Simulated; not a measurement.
Ba2Tl5V3O12:

```
CELL_PARAMETERS angstrom
6.54548 0.00000 0.00000
0.00000 6.54548 0.00000
0.00000 0.00000 13.57484
ATOMIC_POSITIONS crystal
Ba 0.50000 0.00000 0.56322
Ba 0.00000 0.50000 0.43678
V 0.00000 0.00000 0.50000
V 0.00000 0.00000 0.00000
V 0.50000 0.50000 0.50000
Tl 0.50000 0.00000 0.02980
Tl 0.00000 0.50000 0.68840
Tl 0.00000 0.50000 0.97020
Tl 0.50000 0.00000 0.31160
Tl 0.50000 0.50000 0.00000
O 0.81622 0.88853 0.42632
O 0.88853 0.18378 0.57368
O 0.11147 0.81622 0.57368
O 0.18378 0.11147 0.42632
O 0.82276 0.85849 0.93300
O 0.85849 0.17724 0.06700
O 0.14151 0.82276 0.06700
O 0.17724 0.14151 0.93300
O 0.68323 0.61113 0.57410
O 0.61113 0.31677 0.42590
O 0.38887 0.68323 0.42590
O 0.31677 0.38887 0.57410
```

The cell was built by a generator and needn't be a form met in nature.

- Program: an electronic-structure code
- Task: relaxation of cell and atoms
- Functional: PBE
- Dispersion: D3(BJ)-ATM
- Potentials or basis: built-in PAW
- Cutoff: 420 eV (not typed: the program's choice for these potentials)
- k mesh: 3 × 3 × 2
- Occupations: fermi-dirac, width 0.05 eV
- Spin: collinear spin, ferromagnetic start
- Starting moments: [0.0, 0.0, 2.0, 2.0, 2.0, 0.0, 0.0, 0.0, 0.0, 0.0, 0.0, 0.0, 0.0, 0.0, 0.0, 0.0, 0.0, 0.0, 0.0, 0.0, 0.0, 0.0] μB

At the start: volume 26.44 Å³/atom.

**Question.** How do energy, volume and symmetry change on relaxing?

**Answer.** It ends after 21 steps and the volume is 21.33 Å³/atom (-19.3 %); space group P-4 (No. 81, to 0.05 Å); moment 0.00 μB per cell.

The path:
```
step  energy change (eV)  largest force (eV/Å)  volume (Å³)
   1              0.0000                0.0223       581.59
   2             -0.0821                0.3691       546.03
   3             -0.1398                0.2058       544.29
   4             -0.1959                0.1541       531.05
   5             -0.2298                0.1032       521.67
   6             -0.2880                0.1315       501.39
   7             -0.3349                0.1568       489.80
   8             -0.3927                0.0977       483.51
   9             -0.4055                0.0472       483.58
  10             -0.4172                0.0404       481.83
  11             -0.4234                0.0420       479.94
  12             -0.4200                0.0413       481.97
  13             -0.4193                0.0079       482.44
  14             -0.3642                0.0080       482.44
  15             -0.3883                0.0104       474.51
  16             -0.3912                0.0052       473.37
  17             -0.3943                0.0088       471.94
  18             -0.3773                0.0086       471.94
  19             -0.3835                0.0175       469.17
  20             -0.3834                0.0009       469.26
  21             -0.3786                0.0010       469.26
```

Final structure:
```
CELL_PARAMETERS angstrom
6.51701 0.00000 0.00000
0.00000 6.51701 0.00000
0.00000 0.00000 11.04882
ATOMIC_POSITIONS crystal
Ba 0.50000 0.00000 0.57520
Ba 0.00000 0.50000 0.42480
V 0.00000 0.00000 0.50000
V 0.00000 0.00000 0.00000
V 0.50000 0.50000 0.50000
Tl 0.50000 0.00000 0.95129
Tl 0.00000 0.50000 0.73042
Tl 0.00000 0.50000 0.04871
Tl 0.50000 0.00000 0.26958
Tl 0.50000 0.50000 0.00000
O 0.81795 0.88403 0.40971
O 0.88403 0.18205 0.59029
O 0.11597 0.81795 0.59029
O 0.18205 0.11597 0.40971
O 0.85780 0.82082 0.91919
O 0.82082 0.14220 0.08081
O 0.17918 0.85780 0.08081
O 0.14220 0.17918 0.91919
O 0.68122 0.61366 0.59182
O 0.61366 0.31878 0.40818
O 0.38634 0.68122 0.40818
O 0.31878 0.38634 0.59182
```

Caveat: the volume moved by over 15 %; the plane-wave basis is chosen anew once the cell has moved, so the energies of steps on either side of that aren't comparable; the pressure holds a Pulay correction of +0.3 GPa for the finite cutoff; the starting moments weren't kept.

Run time: the run behind this (22 atoms in its input) needed 8.3 min (wall time) on 8 threads of Arm Neoverse V1, with a peak memory of 3 GiB. Launch command: `dft run input.yaml --threads 8 --pin off --max-ram 20480MiB --backend cpu --events-out ev --progress --plain --runs-dir out`. The host was shared, and the program was a development build.
